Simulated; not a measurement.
# Zr3Si2: a trial structure relaxed, part 2 of 2

Where does this trial cell of Zr3Si2 go when cell and atoms are let free?

DFT PBE, scalar-relativistic, plane waves, PAW. Earlier steps stand in the parts before.

### 5 Full relaxation

The end of the coarse run is made exact in the group found at a tolerance of 0.06 Å and reduced to its primitive cell.

The input, input.yaml:

```yaml
crystal:
  lattice:
    - [5.5167292841, 0.0, 0.0]
    - [-2.758364642, 4.7776277058, 0.0]
    - [0.0, 0.0, 4.8255002184]
  atoms:
    - { symbol: Zr, position: [0.5, 0.0, 0.0] }
    - { symbol: Zr, position: [0.0, 0.5, 0.0] }
    - { symbol: Zr, position: [0.5, 0.5, 0.0] }
    - { symbol: Si, position: [0.0, 0.0, 0.7526359215] }
    - { symbol: Si, position: [0.0, 0.0, 0.2473640785] }
basis:
  ecutwfc: 420
kpoints:
  mp_grid: { grid: [12, 12, 8] }
hamiltonian:
  xc: pbe
scf:
  occupations: { method: gaussian, width: 0.1 }
output:
  forces: true
  stress: true
  eigenvalues: true
relax:
  adjacent_minimum: "off"
  f_tol: 0.01
  max_steps: 80
  cell: { stress_tol: 0.05 }
```

Started as:

```sh
$ dft run input.yaml --threads 1 --pin off --max-ram 2560MiB --backend cpu --events-out ev --progress --plain --runs-dir out
```

The program printed:

```text
Warning: RAYON_NUM_THREADS=1 ignored (pool sized by the plan → 1); use --threads N
Engine: dft, x86_64-unknown-linux-gnu
Pseudopotentials: kind: paw
Pseudopotential: Zr, paw, valence charge 12, recommended cutoff 420 eV (normal), Zr.paw
Pseudopotential: Si, paw, valence charge 4, recommended cutoff 420 eV (normal), Si.paw
Functional definition: PBE
  parameter kappa = 0.804
  parameter beta = 0.06672455060314922
  exchange = pbe_x(kappa = kappa, mu = beta*pi^2/3)
  correlation = pbe_c(beta = beta)
Crystal: 5 atoms, lattice volume = 127.185 Å³
Basis set: ecut = 420 eV, 2483 PW (Γ), exchange–correlation on 80×80×72 points (8 copies of the dense FFT grid, shifted against one another)
Bands: 27, of which v1, the nominal top of the filled ones, is band 22 counted from 1 (21 counted from 0)
Symmetry: 24 space group operations
Space group: P6/mmm (ITA 191), of the structure as read, at distance tolerance 5.0e-5 Å
k-points: 95 of 1152
Non-local potential: Zr, projectors of the file, l = 0: 3, l = 1: 2, l = 2: 2, l = 3: 2
Non-local potential: Si, projectors of the file, l = 0: 2, l = 1: 2, l = 2: 2
PAW form: soft (Blöchl's): semilocal exchange-correlation on the pseudo side does not see the compensation charge
PAW one-centre angular grid: Zr, 590 points (default); XC on 64 Gauss nodes
PAW one-centre angular grid: Si, 110 points (default); XC on 64 Gauss nodes
Initial density: superposition of atomic densities (neutral atoms: chi_scale 0, normalization atom), corrected by the library's trained network
Initial wavefunctions: pseudopotential atomic-orbital guess
Functional: x = pbe(κ = 0.804, μ = 0.2195149727645171), c = pbe(β = 0.06672455060314922)
SCF iter   1: F=—  HF=-13820.796024 eV  |F-HF|=—  |Δ(HF+E_count)|=         —  Δρ=6.38e-3  dr2=1.08e-1  ethr=1.77e-3  ⟨swp⟩=6.0  Hψ=11512  notcnv=0
preconditioner: auto → Kerker (q_TF=auto, 2.286 Å⁻¹)  [metal: Δε(μ)=0.001 eV  Ē_g=4.116 eV  σ=0.100 eV  W_gap=0.01  n_scr=26 (ndim 8)  ℏωp=14.7 eV  f_vac=0.000  D(μ)=4.54/eV (n_scr^D=26)]
SCF iter   2: F=—  HF=-13820.779908 eV  |F-HF|=—  |Δ(HF+E_count)|=   1.61e-2  Δρ=3.36e-3  dr2=3.31e-2  ethr=2.45e-4  ⟨swp⟩=1.0  Hψ=3329  notcnv=0
SCF iter   3: F=—  HF=-13820.773108 eV  |F-HF|=—  |Δ(HF+E_count)|=   6.80e-3  Δρ=6.35e-4  dr2=1.54e-3  ethr=7.52e-5  ⟨swp⟩=2.0  Hψ=3391  notcnv=0
SCF iter   4: F=—  HF=-13820.772933 eV  |F-HF|=—  |Δ(HF+E_count)|=   1.74e-4  Δρ=2.44e-4  dr2=2.18e-4  ethr=3.51e-6  ⟨swp⟩=2.0  Hψ=3304  notcnv=0
SCF iter   5: F=—  HF=-13820.772939 eV  |F-HF|=—  |Δ(HF+E_count)|=   5.53e-6  Δρ=7.39e-5  dr2=1.18e-5  ethr=4.96e-7  ⟨swp⟩=2.0  Hψ=3340  notcnv=0
SCF iter   6: F=—  HF=-13820.772936 eV  |F-HF|=—  |Δ(HF+E_count)|=   2.84e-6  Δρ=1.98e-5  dr2=7.22e-7  ethr=2.69e-8  ⟨swp⟩=2.0  Hψ=3466  notcnv=0  defer=3
SCF iter   7: F=-13820.772937 eV  HF=-13820.772937 eV  |F-HF|=3.16e-8  |Δ(HF+E_count)|=   5.88e-7  Δρ=4.62e-6  dr2=4.47e-8  ethr=2.27e-10  ⟨swp⟩=8.5  Hψ=12359  notcnv=0
SCF 1 converged in 7 iterations: F = -13820.772937 eV  dr2 = 4.47e-8
relax step   1: F+E_penalty+E_count = -13820.77293665 eV  Δ(F+E_penalty+E_count) = +0.000e0 eV  max|allowed force component| = 3.429e-2 eV/Å  Δτ_max = 0.0000 Å  P = -0.490 GPa  Ω = 127.185 Å³  (7 SCF iters, dr2 threshold 1.00e-7 eV, accepted)
Crystal: 5 atoms, lattice volume = 126.062 Å³
Basis set: ecut = 420 eV, 2409 PW (Γ), exchange–correlation on 80×80×72 points (8 copies of the dense FFT grid, shifted against one another)
Initial density: handed on by an earlier stage of this run
Initial wavefunctions: those handed on with the density
iter 1 solved again at ethr=2.22e-6 eV; its pass at ethr=3.10e-3 eV (dr2=9.76e-4 eV) is discarded
SCF iter   1: F=—  HF=-13820.782594 eV  |F-HF|=—  |Δ(HF+E_count)|=         —  Δρ=7.52e-4  dr2=1.12e-3  ethr=2.22e-6  ⟨swp⟩=2.7  Hψ=15199  notcnv=0
preconditioner: auto → Kerker (q_TF=auto, 2.289 Å⁻¹)  [metal: Δε(μ)=0.004 eV  Ē_g=4.126 eV  σ=0.100 eV  W_gap=0.02  n_scr=26 (ndim 8)  ℏωp=14.8 eV  f_vac=0.000  D(μ)=4.39/eV (n_scr^D=26)]
SCF iter   2: F=—  HF=-13820.782409 eV  |F-HF|=—  |Δ(HF+E_count)|=   1.86e-4  Δρ=4.55e-4  dr2=4.04e-4  ethr=2.22e-6  ⟨swp⟩=1.1  Hψ=2573  notcnv=0
SCF iter   3: F=—  HF=-13820.782310 eV  |F-HF|=—  |Δ(HF+E_count)|=   9.90e-5  Δρ=6.77e-5  dr2=1.24e-5  ethr=9.19e-7  ⟨swp⟩=2.0  Hψ=3492  notcnv=0
SCF iter   4: F=—  HF=-13820.782311 eV  |F-HF|=—  |Δ(HF+E_count)|=   1.28e-6  Δρ=2.75e-5  dr2=2.00e-6  ethr=2.83e-8  ⟨swp⟩=2.0  Hψ=3201  notcnv=0
SCF iter   5: F=-13820.782312 eV  HF=-13820.782312 eV  |F-HF|=3.53e-8  |Δ(HF+E_count)|=   6.51e-7  Δρ=5.89e-6  dr2=6.56e-8  ethr=1.14e-9  ⟨swp⟩=6.4  Hψ=10642  notcnv=0
SCF 2 converged in 5 iterations: F = -13820.782312 eV  dr2 = 6.56e-8
relax step   2: F+E_penalty+E_count = -13820.78231158 eV  Δ(F+E_penalty+E_count) = -9.375e-3 eV  max|allowed force component| = 7.609e-3 eV/Å  Δτ_max = 0.0022 Å  P = -0.188 GPa  Ω = 126.062 Å³  energy of the carried Pulay correction = +1.350e-4 eV  (5 SCF iters, dr2 threshold 5.00e-7 eV, accepted)
Crystal: 5 atoms, lattice volume = 124.767 Å³
Basis set: ecut = 420 eV, 2403 PW (Γ), exchange–correlation on 80×80×72 points (8 copies of the dense FFT grid, shifted against one another)
iter 1 solved again at ethr=1.22e-5 eV; its pass at ethr=3.10e-3 eV (dr2=5.35e-3 eV) is discarded
SCF iter   1: F=—  HF=-13820.786007 eV  |F-HF|=—  |Δ(HF+E_count)|=         —  Δρ=2.11e-3  dr2=5.57e-3  ethr=1.22e-5  ⟨swp⟩=2.3  Hψ=15741  notcnv=0
preconditioner: auto → Kerker (q_TF=auto, 2.293 Å⁻¹)  [metal: Δε(μ)=0.021 eV  Ē_g=4.146 eV  σ=0.100 eV  W_gap=0.12  n_scr=26 (ndim 8)  ℏωp=14.9 eV  f_vac=0.000  D(μ)=4.19/eV (n_scr^D=26)]
SCF iter   2: F=—  HF=-13820.785019 eV  |F-HF|=—  |Δ(HF+E_count)|=   9.89e-4  Δρ=1.27e-3  dr2=2.23e-3  ethr=1.22e-5  ⟨swp⟩=1.0  Hψ=2565  notcnv=0
SCF iter   3: F=—  HF=-13820.784525 eV  |F-HF|=—  |Δ(HF+E_count)|=   4.94e-4  Δρ=1.76e-4  dr2=6.34e-5  ethr=5.07e-6  ⟨swp⟩=2.0  Hψ=3406  notcnv=0
SCF iter   4: F=—  HF=-13820.784522 eV  |F-HF|=—  |Δ(HF+E_count)|=   2.07e-6  Δρ=5.13e-5  dr2=7.73e-6  ethr=1.44e-7  ⟨swp⟩=2.1  Hψ=3320  notcnv=0
SCF iter   5: F=-13820.784524 eV  HF=-13820.784524 eV  |F-HF|=1.37e-7  |Δ(HF+E_count)|=   1.13e-6  Δρ=1.45e-5  dr2=3.91e-7  ethr=1.14e-9  ⟨swp⟩=5.3  Hψ=12518  notcnv=0
SCF 3 converged in 5 iterations: F = -13820.784524 eV  dr2 = 3.91e-7
relax step   3: F+E_penalty+E_count = -13820.78452371 eV  Δ(F+E_penalty+E_count) = -2.212e-3 eV  max|allowed force component| = 2.856e-2 eV/Å  Δτ_max = 0.0011 Å  P = -0.370 GPa  Ω = 124.767 Å³  energy of the carried Pulay correction = +2.923e-4 eV  (5 SCF iters, dr2 threshold 5.00e-7 eV, accepted)
Crystal: 5 atoms, lattice volume = 124.626 Å³
Basis set: ecut = 420 eV, 2397 PW (Γ), exchange–correlation on 80×80×72 points (8 copies of the dense FFT grid, shifted against one another)
iter 1 solved again at ethr=3.93e-6 eV; its pass at ethr=3.10e-3 eV (dr2=1.73e-3 eV) is discarded
SCF iter   1: F=—  HF=-13820.789511 eV  |F-HF|=—  |Δ(HF+E_count)|=         —  Δρ=1.05e-3  dr2=2.03e-3  ethr=3.93e-6  ⟨swp⟩=2.6  Hψ=15370  notcnv=0
preconditioner: auto → Kerker (q_TF=auto, 2.294 Å⁻¹)  [metal: Δε(μ)=0.017 eV  Ē_g=4.156 eV  σ=0.100 eV  W_gap=0.09  n_scr=26 (ndim 8)  ℏωp=14.9 eV  f_vac=0.000  D(μ)=4.21/eV (n_scr^D=26)]
SCF iter   2: F=—  HF=-13820.789172 eV  |F-HF|=—  |Δ(HF+E_count)|=   3.39e-4  Δρ=6.36e-4  dr2=8.23e-4  ethr=3.93e-6  ⟨swp⟩=1.0  Hψ=2565  notcnv=0
SCF iter   3: F=—  HF=-13820.788963 eV  |F-HF|=—  |Δ(HF+E_count)|=   2.09e-4  Δρ=1.14e-4  dr2=4.85e-5  ethr=1.87e-6  ⟨swp⟩=2.1  Hψ=3287  notcnv=0
SCF iter   4: F=—  HF=-13820.788952 eV  |F-HF|=—  |Δ(HF+E_count)|=   1.09e-5  Δρ=4.41e-5  dr2=6.08e-6  ethr=1.10e-7  ⟨swp⟩=2.1  Hψ=3041  notcnv=0
SCF iter   5: F=-13820.788953 eV  HF=-13820.788953 eV  |F-HF|=1.74e-7  |Δ(HF+E_count)|=   5.61e-7  Δρ=1.18e-5  dr2=2.43e-7  ethr=1.14e-9  ⟨swp⟩=5.1  Hψ=12222  notcnv=0
SCF 4 converged in 5 iterations: F = -13820.788953 eV  dr2 = 2.43e-7
relax step   4: F+E_penalty+E_count = -13820.78895297 eV  Δ(F+E_penalty+E_count) = -4.429e-3 eV  max|allowed force component| = 1.199e-2 eV/Å  Δτ_max = 0.0023 Å  P = +0.111 GPa  Ω = 124.626 Å³  energy of the carried Pulay correction = +3.094e-4 eV  (5 SCF iters, dr2 threshold 5.00e-7 eV, accepted)
Crystal: 5 atoms, lattice volume = 124.755 Å³
Basis set: ecut = 420 eV, 2427 PW (Γ), exchange–correlation on 80×80×72 points (8 copies of the dense FFT grid, shifted against one another)
iter 1 solved again at ethr=1.02e-7 eV; its pass at ethr=3.10e-3 eV (dr2=4.49e-5 eV) is discarded
SCF iter   1: F=—  HF=-13820.789065 eV  |F-HF|=—  |Δ(HF+E_count)|=         —  Δρ=1.30e-4  dr2=4.83e-5  ethr=1.02e-7  ⟨swp⟩=2.7  Hψ=13563  notcnv=0
preconditioner: auto → Kerker (q_TF=auto, 2.293 Å⁻¹)  [metal: Δε(μ)=0.015 eV  Ē_g=4.151 eV  σ=0.100 eV  W_gap=0.09  n_scr=26 (ndim 8)  ℏωp=14.9 eV  f_vac=0.000  D(μ)=4.19/eV (n_scr^D=26)]
SCF iter   2: F=—  HF=-13820.789052 eV  |F-HF|=—  |Δ(HF+E_count)|=   1.26e-5  Δρ=7.86e-5  dr2=1.83e-5  ethr=1.02e-7  ⟨swp⟩=1.0  Hψ=2565  notcnv=0
SCF iter   3: F=—  HF=-13820.789047 eV  |F-HF|=—  |Δ(HF+E_count)|=   5.05e-6  Δρ=1.83e-5  dr2=1.56e-6  ethr=4.17e-8  ⟨swp⟩=1.9  Hψ=2865  notcnv=0
SCF iter   4: F=—  HF=-13820.789047 eV  |F-HF|=—  |Δ(HF+E_count)|=   3.97e-7  Δρ=7.78e-6  dr2=1.60e-7  ethr=3.55e-9  ⟨swp⟩=2.0  Hψ=2993  notcnv=0
SCF iter   5: F=-13820.789047 eV  HF=-13820.789047 eV  |F-HF|=4.89e-9  |Δ(HF+E_count)|=   2.32e-8  Δρ=1.96e-6  dr2=5.84e-9  ethr=1.59e-10  ⟨swp⟩=4.3  Hψ=8375  notcnv=0
SCF 5 converged in 5 iterations: F = -13820.789047 eV  dr2 = 5.84e-9
relax step   5: F+E_penalty+E_count = -13820.78904669 eV  Δ(F+E_penalty+E_count) = -9.372e-5 eV  max|allowed force component| = 1.080e-3 eV/Å  Δτ_max = 0.0007 Å  P = +0.004 GPa  Ω = 124.755 Å³  energy of the carried Pulay correction = +2.937e-4 eV  (5 SCF iters, dr2 threshold 6.99e-8 eV, accepted)
Basis set: ecut = 420 eV, 2427 PW (Γ), exchange–correlation on 80×80×64 points (8 copies of the dense FFT grid, shifted against one another)
Initial wavefunctions: pseudopotential atomic-orbital guess (no wavefunctions were taken with the density)
iter 1 solved again at ethr=1.15e-7 eV; its pass at ethr=3.10e-3 eV (dr2=5.06e-5 eV) is discarded
SCF iter   1: F=—  HF=-13820.788822 eV  |F-HF|=—  |Δ(HF+E_count)|=         —  Δρ=2.63e-5  dr2=9.84e-8  ethr=1.15e-7  ⟨swp⟩=3.7  Hψ=19826  notcnv=0
preconditioner: auto → Kerker (q_TF=auto, 2.293 Å⁻¹)  [metal: Δε(μ)=0.014 eV  Ē_g=4.151 eV  σ=0.100 eV  W_gap=0.08  n_scr=26 (ndim 8)  ℏωp=14.9 eV  f_vac=0.000  D(μ)=4.19/eV (n_scr^D=26)]
SCF iter   2: F=—  HF=-13820.788831 eV  |F-HF|=—  |Δ(HF+E_count)|=   8.93e-6  Δρ=1.36e-5  dr2=2.74e-8  ethr=2.24e-10  ⟨swp⟩=2.8  Hψ=4233  notcnv=0
SCF iter   3: F=—  HF=-13820.788831 eV  |F-HF|=—  |Δ(HF+E_count)|=   2.15e-7  Δρ=1.95e-6  dr2=1.97e-9  ethr=6.24e-11  ⟨swp⟩=2.0  Hψ=4113  notcnv=0
SCF iter   4: F=—  HF=-13820.788831 eV  |F-HF|=—  |Δ(HF+E_count)|=   3.65e-9  Δρ=4.79e-7  dr2=4.90e-10  ethr=4.48e-12  ⟨swp⟩=2.3  Hψ=3713  notcnv=0
SCF iter   5: F=—  HF=-13820.788831 eV  |F-HF|=—  |Δ(HF+E_count)|=  2.04e-10  Δρ=1.48e-7  dr2=6.44e-11  ethr=1.11e-12  ⟨swp⟩=2.0  Hψ=3379  notcnv=0
SCF iter   6: F=-13820.788831 eV  HF=-13820.788831 eV  |F-HF|=7.28e-12  |Δ(HF+E_count)|=  2.18e-11  Δρ=5.35e-8  dr2=7.51e-12  ethr=1.00e-12  ⟨swp⟩=5.0  Hψ=8864  notcnv=0
SCF 6 converged in 6 iterations: F = -13820.788831 eV  dr2 = 7.51e-12
relax step   6: F+E_penalty+E_count = -13820.78883127 eV  Δ(F+E_penalty+E_count) = +2.154e-4 eV  max|allowed force component| = 1.107e-3 eV/Å  Δτ_max = 0.0000 Å  P = +0.002 GPa  Ω = 124.755 Å³  stress off target by 5.79e-3 GPa  SCF on the basis re-selected at this cell (its energy is not comparable with the rows above)  (6 SCF iters)
basis re-selected at this cell: Δ(F+E_penalty+E_count) = +2.154e-4 eV, ΔP = -0.002 GPa vs the last step (what re-selecting the basis moved, of the pressure what is left beyond the Pulay correction that the steps carried, after the strain that the cell walked since its last selection, with what the two solves' SCF thresholds leave and, on support functions, any second-order correction that the steps lacked; it is no measure of the basis error at this ecutwfc). The dense FFT grid was sized anew with the basis: this SCF ran on 40×40×32 points, the steps before it on 40×40×36, so part of this shift can come from that change (see relax.cell in the input reference). This SCF's stress stands 5.79e-3 GPa from its target on what of the cell is left free (relax.cell.stress_tol is 5.00e-2 GPa) and its largest allowed force component is 1.11e-3 eV/Å (relax.f_tol is 1.00e-2 eV/Å): within both
SCF converged after 6 iterations
Free energy (F): -13820.788831 eV
Harris-Foulkes:  -13820.788831 eV  (|F-HF|=7.28e-12)
Internal energy: -13820.767883 eV  (E = F + TS)
E sigma→0 (E₀):  -13820.778357 eV
Entropy (-TS):   -0.020948 eV (-4.190 meV/atom)
Fermi energy:    9.302902 eV
--- Per-component energies (eV) ---
  E_band       = -420.622281
  E_kinetic    = 1084.344074
  E_local      = -3060.565602  (includes V_loc(G=0)·N_el)
  E_nonlocal   = 296.797860
  E_hartree    = 1086.324179
  E_xc         = -594.917261
  E_vxc        = -665.898953  (∫ρ·V_xc dr)
  E_paw        = -9889.062963  (= ΣΔE_a)
  E_vpaw       = -247.948221  (= ΣTr[D̂ρ^β])
  E_aug_tail   = 0.000089  (compensation charges beyond the density's cutoff)
  E_ewald      = -2743.688260
  E_smearing   = -0.020948  (= −TS)
  E_closure    = -0.000000  (closes the sum)
  Σ components = -13820.788831   (vs F -13820.788831, Δ=0.00e0)
--- Forces (eV/Å), atoms counted from 1 ---
  atom   1  Zr     0.00000000     0.00000000     0.00000000
  atom   2  Zr     0.00000000     0.00000000     0.00000000
  atom   3  Zr    -0.00000000    -0.00000000     0.00000000
  atom   4  Si    -0.00000000    -0.00000000    -0.00110699
  atom   5  Si     0.00000000     0.00000000     0.00110699
  max |Σ_I F_I| component: 2.17e-19 eV/Å
--- Stress (GPa, compression-positive) ---
        0.005400      -0.000000       0.000000
       -0.000000       0.005400       0.000000
        0.000000       0.000000      -0.005788
  P = ⅓ Tr σ = 0.0017 GPa (0.017 kbar)
--- Band table (eV; the first three rows and the last of 95) ---
  k-point 0: bands = ["-39.4509", "-39.0924", "-39.0924", "-18.6588", "-17.8552", "-17.8552", "-17.6119", "-17.2798", "-17.2798", "-16.6757", "-16.3811", "-16.3811", "-0.8334", "4.8658", "5.9183", "6.2663", "7.1948", "7.1948", "7.6256", "7.6256", "7.7631", "8.0836", "8.0836", "8.6289", "10.8257", "10.8257", "12.4025"]
  k-point 1: bands = ["-39.4509", "-39.0924", "-39.0924", "-18.6586", "-17.8551", "-17.8551", "-17.6132", "-17.2806", "-17.2806", "-16.6757", "-16.3811", "-16.3811", "-0.7400", "4.0888", "5.8640", "7.1288", "7.1288", "7.1985", "7.6398", "7.6398", "7.6848", "8.1469", "8.1469", "8.8014", "10.9560", "10.9560", "12.4069"]
  k-point 2: bands = ["-39.4508", "-39.0924", "-39.0924", "-18.6583", "-17.8548", "-17.8548", "-17.6166", "-17.2826", "-17.2826", "-16.6756", "-16.3810", "-16.3810", "-0.4695", "2.9875", "5.9164", "6.9942", "6.9942", "7.5126", "7.6732", "7.6732", "8.2778", "8.2778", "8.3763", "9.4288", "11.3405", "11.3405", "12.4180"]
  k-point 94: bands = ["-39.2751", "-39.2751", "-39.0931", "-17.8305", "-17.8305", "-17.6094", "-17.4555", "-17.4555", "-17.2869", "-17.0310", "-17.0310", "-16.6850", "0.9806", "1.5076", "6.1779", "6.1779", "7.3443", "7.3443", "8.8270", "8.8270", "8.9414", "8.9414", "9.0529", "9.6153", "10.9981", "10.9981", "11.7937"]
--- Relaxed structure (5 steps of the walk, 5 accepted, 1 SCFs on fresh bases) ---
  F+E_penalty+E_count = -13820.78883127 eV   max|allowed force component| = 1.107e-3 eV/Å   (the final SCF, on the basis selected at the relaxed cell)
  cell:  # Å, volume = 124.7552 Å³
    - [5.532037238246976, -2.8947593227076802e-11, 4.225454035550566e-34]
    - [-2.7660186190984186, 4.790884783017861, -2.4176728958651904e-34]
    - [2.1560103558024187e-34, -3.080014794003456e-35, 4.707146410301607]
  atoms:
    - { symbol: Zr, position: [0.5, 4.221903528419122e-70, 2.0787244167492374e-35] }
    - { symbol: Zr, position: [2.3445603112556096e-70, 0.5, 1.9124264634092977e-35] }
    - { symbol: Zr, position: [0.5, 0.5, -6.651918133597557e-35] }
    - { symbol: Si, position: [-2.030186906476293e-34, -1.167351764224154e-35, 0.7520953099459105] }
    - { symbol: Si, position: [-1.5852835124361325e-34, 2.275916029195599e-35, 0.24790469005408952] }
```

It took 4.2 min on 1 thread of Intel Xeon at 2.50GHz (Skylake/Cascade Lake), shared host; peak memory 0.59 GiB.

Step by step:

| step | E - E(step 1) (eV/cell) | largest force component (eV/Å) | pressure (GPa) | volume (Å³) |
| --- | --- | --- | --- | --- |
| 1 | 0.0000 | 0.0343 | -0.49 | 127.19 |
| 2 | -0.0094 | 0.0076 | -0.19 | 126.06 |
| 3 | -0.0116 | 0.0286 | -0.37 | 124.77 |
| 4 | -0.0160 | 0.0120 | 0.11 | 124.63 |
| 5 | -0.0161 | 0.0011 | 0.00 | 124.76 |
| 6 | -0.0159 | 0.0011 | 0.00 | 124.76 |

Step 1 is the start. Step 6 repeats the geometry before it on a plane-wave basis chosen anew for that cell, so its energy need not be comparable with the rows above.

|  | before | after | change |
| --- | --- | --- | --- |
| a (Å) | 5.517 | 5.532 | +0.3 % |
| b (Å) | 5.517 | 5.532 | +0.3 % |
| c (Å) | 4.826 | 4.707 | -2.5 % |
| volume (Å³/atom) | 25.44 | 24.95 | -1.9 % |
| shortest distance (Å) | 2.387 | 2.334 | -2.2 % |
| space group (0.01 Å) | P6/mmm | P6/mmm | same |

The run keeps the 24 symmetry operations of the start, so it could not have lowered the symmetry.

### 6 Changing settings: lower_state_search standard, dr2_threshold 1.0e-08, n_extra_bands 32

The input, input.yaml:

```yaml
crystal:
  lattice:
    - [5.5320372382, 0.0, 0.0]
    - [-2.7660186191, 4.790884783, 0.0]
    - [0.0, 0.0, 4.7071464103]
  atoms:
    - { symbol: Zr, position: [0.5, 0.0, 0.0] }
    - { symbol: Zr, position: [0.0, 0.5, 0.0] }
    - { symbol: Zr, position: [0.5, 0.5, 0.0] }
    - { symbol: Si, position: [0.0, 0.0, 0.7520953099] }
    - { symbol: Si, position: [0.0, 0.0, 0.2479046901] }
basis:
  ecutwfc: 420
kpoints:
  mp_grid: { grid: [12, 12, 8] }
hamiltonian:
  xc: pbe
scf:
  occupations: { method: gaussian, width: 0.1 }
  lower_state_search: standard
  convergence: { dr2_threshold: 1.0e-08 }
  n_extra_bands: 32
output:
  forces: true
  eigenvalues: true
  stress: true
```

Started as:

```sh
$ dft run input.yaml --threads 1 --pin off --max-ram 2560MiB --backend cpu --events-out ev --progress --plain --runs-dir out
```

The program printed, cut to the lines that bear on the results:

```text
Warning: output.stress: scf.convergence.dr2_threshold = 1e-8 eV is looser than the 5e-10 eV advised for a printed stress (1e-10 eV for each atom of the cell: 5). What an SCF threshold leaves in a stress goes as its square root, and in the free energy as the threshold itself, and one [...]
Warning: RAYON_NUM_THREADS=1 ignored (pool sized by the plan → 1); use --threads N
scf.n_extra_bands = 32 over 22 filled bands (N_el = 44.0): the run solves 54 bands
[...]
Pseudopotentials: kind: paw
Pseudopotential: Zr, paw, valence charge 12, recommended cutoff 420 eV (normal), Zr.paw
[...]
Entropy (-TS):   -0.020948 eV (-4.190 meV/atom)
Fermi energy:    9.302896 eV
[...]
--- Forces (eV/Å), atoms counted from 1 ---
  atom   1  Zr     0.00000000    -0.00000000     0.00000000
  atom   2  Zr     0.00000000    -0.00000000     0.00000000
  atom   3  Zr     0.00000000     0.00000000     0.00000000
  atom   4  Si    -0.00000000    -0.00000000    -0.00110992
  atom   5  Si     0.00000000     0.00000000     0.00110992
[...]
--- Stress (GPa, compression-positive) ---
        0.005368       0.000000       0.000000
        0.000000       0.005368       0.000000
        0.000000       0.000000      -0.005782
  P = ⅓ Tr σ = 0.0017 GPa (0.017 kbar)
--- Band table (eV; the first three rows and the last of 95) ---
[...]
```

It took 58 s on 1 thread of Intel Xeon at 2.50GHz (Skylake/Cascade Lake), shared host; peak memory 0.72 GiB.

```tsv
run	ending	energy change	pressure (GPa)	gap (eV)	force (eV/Å)	cycles	time
step 5	converged	0	0.0	0.00	0.00	-	4.2 min
variant	converged	0.0 meV/atom	0.0	0.00	0.00	8	58 s
```

The changed input (search for lower states, convergence setting and band count) leaves the energy the same to the digits printed.

### 7 What came out

What follows sums up all 2 parts. Changes of volume or cell count from the first structure of part 1.

| quantity | value |
| --- | --- |
| symmetry at the end (tolerance 0.05 Å) | space group P6/mmm (No. 191) |
| conventional cell | a = 5.532 Å, b = 5.532 Å, c = 4.707 Å, α = 90.00°, β = 90.00°, γ = 120.00° |
| volume | 24.95 Å³/atom |
| energy over the elements | +0.47 eV/atom |
| gap on the mesh | none (metal) |

In words: The space group P6/mmm (No. 191) is kept, and the volume per atom grows by 31.7 % from the first guess. With a positive formation energy it can't be a ground state. No finished test with a distortion of lower symmetry is shown, so the end may be a saddle point. Other magnetic orders were not searched.
